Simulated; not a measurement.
# TiTe, rocksalt type: one geometry, two states

Aim: solve TiTe, rocksalt type (a known structure type filled with other elements, at an estimated volume) from each of its saved states, at one geometry and mesh, and see which is lowest and how they differ.

Program: an electronic-structure code. Level of theory: DFT, r2SCAN, plane waves, PAW. These are calculated values, not measurements.

## (1) The cell

The structure is cubic, space group Fm-3m (No. 225). The conventional cell has a = 5.981 Å, b = 5.981 Å, c = 5.981 Å, α = 90.00°, β = 90.00°, γ = 90.00°. Around Ti (site symmetry m-3m) lie 6 Te at 2.99 Å. Te (site symmetry m-3m) is surrounded by 6 Ti at 2.99 Å.

Its coordinates follow in the input file.

The states: A, Ti1 up, Ti2 down (collinear spin); B, Ti1 up, Ti2 up (collinear spin). Each run reads its own saved solution as saved_state.

## (2) State A: the run

Input file input.yaml:

```yaml
crystal:
  lattice:
    - [5.98080134, 2.99040067, 2.99040067]
    - [2.99040067, 5.98080134, 2.99040067]
    - [2.99040067, 2.99040067, 5.98080134]
  atoms:
    - { symbol: Ti, position: [0.0, 0.0, 0.0], spin: 2.0 }
    - { symbol: Ti, position: [0.5, 0.5, 0.5], spin: -2.0 }
    - { symbol: Te, position: [0.25, 0.25, 0.25] }
    - { symbol: Te, position: [0.75, 0.75, 0.75] }
  symmetry: { detect: false, time_reversal: true }
kpoints:
  mp_grid: { grid: [6, 6, 6], shift: [0, 0, 0] }
  band_path:
    path:
      - [0.0, 0.0, 0.0]
      - [0.5, 1.0, 0.5]
      - [0.875, 1.25, 0.875]
      - [1.125, 1.125, 0.75]
      - [0.0, 0.0, 0.0]
      - [1.0, 1.0, 1.0]
      - [1.0, 1.25, 0.75]
      - [0.5, 1.0, 0.5]
    npoints: 8
magnetization:
  spin_polarized: true
scf:
  occupations: { method: gaussian, width: 0.0686 }
  lower_state_search: "off"
  max_iter: 200
hamiltonian:
  pseudopotentials: { kind: paw }
  xc: r2scan
basis:
  ecutwfc: 500
  fft_grid_basis: typed
output:
  forces: true
  stress: true
  eigenvalues: true
  bader: true
  populations: true
  elf: true
  write_potential: true
  volumetric_format: npy
  dos:
    e_range: [-12, 8]
    de: 0.05
    projected: { site_lists: { Te: [Te], Ti: [Ti] } }
checkpoint:
  read: saved_state
```

## (4) Run from state B

input.yaml, as its differences from that of step 2:

```diff
@@ -7,3 +7,3 @@
     - { symbol: Ti, position: [0.0, 0.0, 0.0], spin: 2.0 }
-    - { symbol: Ti, position: [0.5, 0.5, 0.5], spin: -2.0 }
+    - { symbol: Ti, position: [0.5, 0.5, 0.5], spin: 2.0 }
     - { symbol: Te, position: [0.25, 0.25, 0.25] }
@@ -13,13 +13,2 @@
   mp_grid: { grid: [6, 6, 6], shift: [0, 0, 0] }
-  band_path:
-    path:
-      - [0.0, 0.0, 0.0]
-      - [0.5, 1.0, 0.5]
-      - [0.875, 1.25, 0.875]
-      - [1.125, 1.125, 0.75]
-      - [0.0, 0.0, 0.0]
-      - [1.0, 1.0, 1.0]
-      - [1.0, 1.25, 0.75]
-      - [0.5, 1.0, 0.5]
-    npoints: 8
 magnetization:
```

(Steps that only read results are left out.)

What does the calculation give? Wanted: for each run, free energy; largest site moment; size of the net moment; gap; pressure; largest force.

As calculated:

| state | free energy (meV/atom) | largest site moment (μB) | size of the net moment (μB/cell) | gap (eV) | pressure (GPa) | largest force (eV/Å) | SCF cycles |
| --- | --- | --- | --- | --- | --- | --- | --- |
| A | 0.0 | 1.65 | 0.00 | 0.28 | -3.5 | 0.00 | 13 |
| B | 25.2 | 1.71 | 3.98 | half-metal | -2.6 | 0.03 | 14 |

State A lies lowest, 25.2 meV per atom under state B. They differ in kind: A is gapped, B is a half-metal. At the same volume their pressures differ by 0.8 GPa. Every run converged, so convergence alone does not show that a state is the lowest.

Of two timed runs behind this (inputs of 4 atoms), the shorter needed 3.3 min of wall time and the longer 3.6 min, on one thread (processor not recorded). The program was a development build.
